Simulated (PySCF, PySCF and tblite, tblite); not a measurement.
# C₄H₈Se₂: a path driven as rotation about a bond, and NMR exchange

Aim: the barrier and rate of rotation about a bond in C₄H₈Se₂ (`C=C(C)[Se][Se]C`), and what it does to NMR lines.

Programs: PySCF 2.14.0 with density-fitted response routines of our own, and tblite 0.8.0. All values are computed, except where a source is named. Atoms count from 0 throughout.

## Step 1: The starting structure

14 atoms, charge 0, multiplicity 1; geometry from: force field or distance geometry start.

Bonds of the start (Å): C0–C1 1.34, C0–H6 1.09, C0–H7 1.08, C1–C2 1.48, C1–Se3 1.93, C2–H10 1.12, C2–H8 1.11, C2–H9 1.11, C5–H11 1.11, C5–H12 1.12, C5–H13 1.12, Se3–Se4 2.37, Se4–C5 1.94.

## Step 2: GFN2-xTB relaxation, start minimum

The job: settings as JSON, then the geometry in Å.

```
{"job": {"xc": "GFN2-xTB", "basis": "xTB", "kind": "relax"}, "charge": 0, "multiplicity": 1}
C     -1.106400    -1.155100     0.352500
C     -0.987900     0.147900     0.642700
C     -1.981400     1.140200     0.174500
Se     0.504300     0.736300     1.716900
Se     1.759900     1.266400    -0.220100
C      2.595200    -0.487300    -0.244400
H     -1.948000    -1.499300    -0.251600
H     -0.384300    -1.871600     0.715700
H     -2.014600     1.142100    -0.937800
H     -1.724400     2.160800     0.525000
H     -2.999400     0.885500     0.564000
H      1.828900    -1.272900    -0.404700
H      3.109300    -0.663900     0.735200
H      3.348100    -0.529600    -1.066300
```

The run is started by

```bash
$ OMP_NUM_THREADS=1 python ens_run.py task.json out
```

This one command runs the whole study; its stages follow in the order run.

Standard output:

```text
step      E/eV     max force
  0    -516.28240    1.471
  1    -516.36675    0.980
  2    -516.40027    0.413
  3    -516.41027    0.304
  4    -516.42016    0.216
  5    -516.42453    0.230
  6    -516.43211    0.258
  7    -516.43795    0.215
  8    -516.44265    0.224
  9    -516.44510    0.137
 10    -516.44706    0.133
 11    -516.44926    0.164
 12    -516.45219    0.194
 13    -516.45519    0.188
 14    -516.45753    0.127
 15    -516.45934    0.132
 16    -516.46133    0.162
 17    -516.46354    0.161
 18    -516.46538    0.121
 19    -516.46658    0.084
 20    -516.46739    0.097
 21    -516.46805    0.097
 22    -516.46855    0.061
 23    -516.46886    0.054
 24    -516.46908    0.053
 25    -516.46933    0.051
 26    -516.46959    0.037
 27    -516.46981    0.038
 28    -516.47002    0.037
 29    -516.47025    0.059
 30    -516.47053    0.059
 31    -516.47080    0.044
 32    -516.47098    0.042
 33    -516.47109    0.032
 34    -516.47119    0.035
 35    -516.47128    0.027
 36    -516.47138    0.028
 37    -516.47152    0.034
 38    -516.47174    0.060
 39    -516.47208    0.075
 40    -516.47252    0.067
 41    -516.47298    0.061
 42    -516.47349    0.075
 43    -516.47418    0.108
 44    -516.47516    0.128
 45    -516.47633    0.115
 46    -516.47761    0.091
 47    -516.47911    0.117
 48    -516.48103    0.163
 49    -516.48352    0.169
 50    -516.48643    0.130
 51    -516.48389    0.382
 52    -516.49033    0.199
 53    -516.49261    0.160
 54    -516.49521    0.193
 55    -516.49725    0.108
 56    -516.49981    0.097
 57    -516.50198    0.091
 58    -516.50303    0.093
 59    -516.50335    0.126
 60    -516.50481    0.081
 61    -516.50580    0.074
 62    -516.50762    0.072
 63    -516.50826    0.072
 64    -516.50901    0.081
 65    -516.51000    0.083
 66    -516.51053    0.060
 67    -516.51097    0.056
 68    -516.51123    0.050
 69    -516.51149    0.047
 70    -516.51178    0.055
 71    -516.51206    0.041
 72    -516.51243    0.061
 73    -516.51282    0.044
 74    -516.51326    0.049
 75    -516.51359    0.055
 76    -516.51403    0.048
 77    -516.51439    0.048
 78    -516.51472    0.039
 79    -516.51501    0.037
 80    -516.51528    0.059
 81    -516.51561    0.047
 82    -516.51593    0.042
 83    -516.51640    0.050
 84    -516.51667    0.056
 85    -516.51735    0.067
 86    -516.51809    0.067
 87    -516.51892    0.072
 88    -516.51959    0.070
 89    -516.52019    0.090
 90    -516.52082    0.067
 91    -516.52170    0.063
 92    -516.52253    0.076
 93    -516.52375    0.100
 94    -516.52520    0.145
 95    -516.51572    0.591
 96    -516.52732    0.104
 97    -516.52870    0.081
 98    -516.53105    0.350
 99    -516.53353    0.081
100    -516.53551    0.080
101    -516.52990    0.474
102    -516.53816    0.063
103    -516.53961    0.068
104    -516.53564    0.405
105    -516.54215    0.057
106    -516.54316    0.058
107    -516.54334    0.182
108    -516.54483    0.057
109    -516.54525    0.052
110    -516.54622    0.062
111    -516.54644    0.045
112    -516.54658    0.045
113    -516.54668    0.031
114    -516.54679    0.021
115    -516.54687    0.015
116    -516.54690    0.016
117    -516.54694    0.012
118    -516.54700    0.016
119    -516.54705    0.021
120    -516.54710    0.024
121    -516.54715    0.029
122    -516.54722    0.027
123    -516.54733    0.027
124    -516.54749    0.036
125    -516.54780    0.049
126    -516.54833    0.096
127    -516.54912    0.175
128    -516.55038    0.165
129    -516.55185    0.115
130    -516.55257    0.123
131    -516.55294    0.115
132    -516.55291    0.196
133    -516.55398    0.057
134    -516.55427    0.047
135    -516.55500    0.048
136    -516.55521    0.039
137    -516.55554    0.053
138    -516.55572    0.045
139    -516.55590    0.041
140    -516.55609    0.040
141    -516.55620    0.025
142    -516.55628    0.031
143    -516.55641    0.030
144    -516.55651    0.033
145    -516.55658    0.017
146    -516.55661    0.015
147    -516.55664    0.011
148    -516.55666    0.010
149    -516.55667    0.007
150    -516.55668    0.009
151    -516.55670    0.010
152    -516.55672    0.012
153    -516.55675    0.012
154    -516.55679    0.014
155    -516.55684    0.014
156    -516.55689    0.019
157    -516.55687    0.032
158    -516.55696    0.020
159    -516.55698    0.015
160    -516.55703    0.015
161    -516.55705    0.010
162    -516.55707    0.015
163    -516.55710    0.015
164    -516.55714    0.017
165    -516.55719    0.018
166    -516.55726    0.027
167    -516.55732    0.025
168    -516.55739    0.025
169    -516.55747    0.022
170    -516.55758    0.023
171    -516.55765    0.026
172    -516.55772    0.026
173    -516.55779    0.017
174    -516.55785    0.026
175    -516.55790    0.022
176    -516.55795    0.016
177    -516.55800    0.013
178    -516.55803    0.015
179    -516.55806    0.016
180    -516.55807    0.014
181    -516.55809    0.009
182    -516.55810    0.008
183    -516.55812    0.014
184    -516.55813    0.014
185    -516.55814    0.008
186    -516.55815    0.004
187    -516.55815    0.003
188    -516.55815    0.003
189    -516.55815    0.003
```

Run time: 0.88 s. Hardware: 1 thread of Arm Neoverse V2, shared host.

Relaxing gained 0.276 eV and moved the atoms by 0.87 Å on average (rms).

## Step 3: Relaxed scan, rotation

The job: settings as JSON, then the geometry in Å.

```
{"job": {"xc": "GFN2-xTB", "basis": "xTB", "coordinate": [["t", [1, 3, 4, 5], 1.0]], "kind": "drive"}, "charge": 0, "multiplicity": 1}
C     -1.812758    -1.262369     0.979727
C     -1.125952    -0.145236     0.806547
C     -1.522035     0.977179    -0.088137
Se     0.504843     0.099319     1.855030
Se     1.835472     1.318105     0.443180
C      2.681889    -0.140748    -0.576808
H     -2.749358    -1.428011     0.472064
H     -1.474498    -2.044106     1.638979
H     -0.797302     1.094116    -0.895633
H     -1.547542     1.913536     0.469755
H     -2.501180     0.790620    -0.522690
H      1.918362    -0.692027    -1.119559
H      3.208801    -0.796927     0.109894
H      3.380580     0.316076    -1.270913
```

Standard output:

```text
point  coordinate     E/eV
  0    -72.200     -516.54519
  1    -57.500     -516.50564
  2    -42.700     -516.45247
  3    -27.800     -516.36035
  4    -12.600     -516.27516
  5      2.900     -516.23535
  6     18.400     -516.25707
  7     33.900     -516.39476
  8     48.600     -516.48254
  9     63.300     -516.53981
 10     78.100     -516.56485
 11     92.900     -516.56599
```

Run time: 2.2 s. Hardware: 1 thread of Arm Neoverse V2, shared host.

The highest point is number 5, 7.1 kcal/mol above the first.

## Step 4: Nudged elastic band, leg 1

Changed since step 3:

```diff
@@ -1,2 +1,2 @@
-{"job": {"xc": "GFN2-xTB", "basis": "xTB", "coordinate": [["t", [1, 3, 4, 5], 1.0]], "kind": "drive"}, "charge": 0, "multiplicity": 1}
+{"job": {"xc": "GFN2-xTB", "basis": "xTB", "kind": "neb"}, "charge": 0, "multiplicity": 1}
 C     -1.812758    -1.262369     0.979727
```

Standard output:

```text
image   E - E0 / eV
  0       0.0000
  1       0.0281
  2       0.1388
  3       0.3266
  4       0.0910
  5      -0.0006
  6      -0.0208
```

It took 2.6 s on 1 thread of Arm Neoverse V2, shared host.

The highest point is number 3, 7.5 kcal/mol above the first.

## Step 5: Saddle search, leg 1

The job: settings as JSON, then the geometry in Å.

```
{"job": {"xc": "GFN2-xTB", "basis": "xTB", "kind": "saddle"}, "charge": 0, "multiplicity": 1}
C     -1.204689    -1.215473     0.795437
C     -0.886932     0.059549     0.654388
C     -1.406432     0.971725    -0.407348
Se     0.273657     0.919491     1.969892
Se     2.426897     0.515865     1.070164
C      2.067185    -0.245184    -0.708003
H     -1.867284    -1.709835     0.101513
H     -0.823824    -1.811930     1.606889
H     -0.597818     1.549910    -0.854946
H     -2.100715     1.685013     0.037458
H     -1.923722     0.411430    -1.183852
H      1.079365     0.045410    -1.047615
H      2.140968    -1.327827    -0.654758
H      2.823344     0.151854    -1.379218
```

Standard output:

```text
step      E/eV     max force
  0    -516.23159   0.0229
  1    -516.24130   0.0893
  2    -516.23491   0.0261
  3    -516.23885   0.0332
  4    -516.24209   0.0525
  5    -516.24525   0.0868
  6    -516.24941   0.0497
  7    -516.25506   0.0648
  8    -516.26016   0.1203
  9    -516.25719   0.0357
 10    -516.26025   0.0319
 11    -516.26431   0.0405
 12    -516.26802   0.0724
 13    -516.27168   0.0701
 14    -516.27589   0.0917
 15    -516.27926   0.1073
 16    -516.28236   0.0669
 17    -516.28344   0.1989
 18    -516.28369   0.0302
 19    -516.28476   0.0649
 20    -516.28417   0.0095
 21    -516.28472   0.0122
 22    -516.28514   0.0243
 23    -516.28550   0.0287
 24    -516.28571   0.0266
 25    -516.28575   0.0045
 26    -516.28576   0.0010
lowest wavenumbers (cm-1): -72.1 49.7 98.7 130.5 150.7 183.0
```

It took 4.2 s on 1 thread of Arm Neoverse V2, shared host.

Point group C1; 1 imaginary mode, 72i cm⁻¹, carried by C5, Se4, Se3. It was not shown to link both ends.

## Step 6: Saddle search, leg 1

The job: settings as JSON, then the geometry in Å.

```
{"job": {"xc": "GFN2-xTB", "basis": "xTB", "kind": "saddle"}, "charge": 0, "multiplicity": 1}
C     -1.183599    -1.205853     0.739501
C     -0.892374     0.079308     0.635016
C     -1.425387     1.009073    -0.403522
Se     0.253432     0.915079     1.977618
Se     2.416190     0.579472     1.060713
C      2.073162    -0.294338    -0.667695
H     -1.835350    -1.696454     0.032661
H     -0.787911    -1.816820     1.532995
H     -0.616741     1.570256    -0.871665
H     -2.090460     1.734887     0.064534
H     -1.976171     0.463254    -1.166984
H      1.044703    -0.129749    -0.970645
H      2.267653    -1.359049    -0.574214
H      2.752853     0.150932    -1.388314
```

Standard output:

```text
step      E/eV     max force
  0    -516.23535   0.0364
  1    -516.24097   0.0544
  2    -516.24565   0.2150
  3    -516.24380   0.0293
  4    -516.24741   0.0576
  5    -516.24531   0.0171
  6    -516.24735   0.0206
  7    -516.24942   0.0303
  8    -516.25153   0.0364
  9    -516.25369   0.0400
 10    -516.25591   0.0446
 11    -516.25799   0.0319
 12    -516.26085   0.0449
 13    -516.26376   0.0647
 14    -516.26651   0.1010
 15    -516.26981   0.0840
 16    -516.27335   0.0802
 17    -516.27693   0.1514
 18    -516.27526   0.0533
 19    -516.27756   0.0709
 20    -516.27947   0.0817
 21    -516.28199   0.0466
 22    -516.28366   0.1199
 23    -516.28286   0.0279
 24    -516.28389   0.0399
 25    -516.28467   0.0492
 26    -516.28541   0.0282
 27    -516.28566   0.0361
 28    -516.28574   0.0058
 29    -516.28576   0.0075
 30    -516.28576   0.0000
lowest wavenumbers (cm-1): -72.2 49.6 98.6 129.9 150.7 182.8
```

Wall time 4.9 s (1 thread of Arm Neoverse V2, shared host).

Point group C1; 1 imaginary mode, 72i cm⁻¹, carried by C5, Se4, Se3. It was not shown to link both ends.

(Continued in part 2 of 2.)
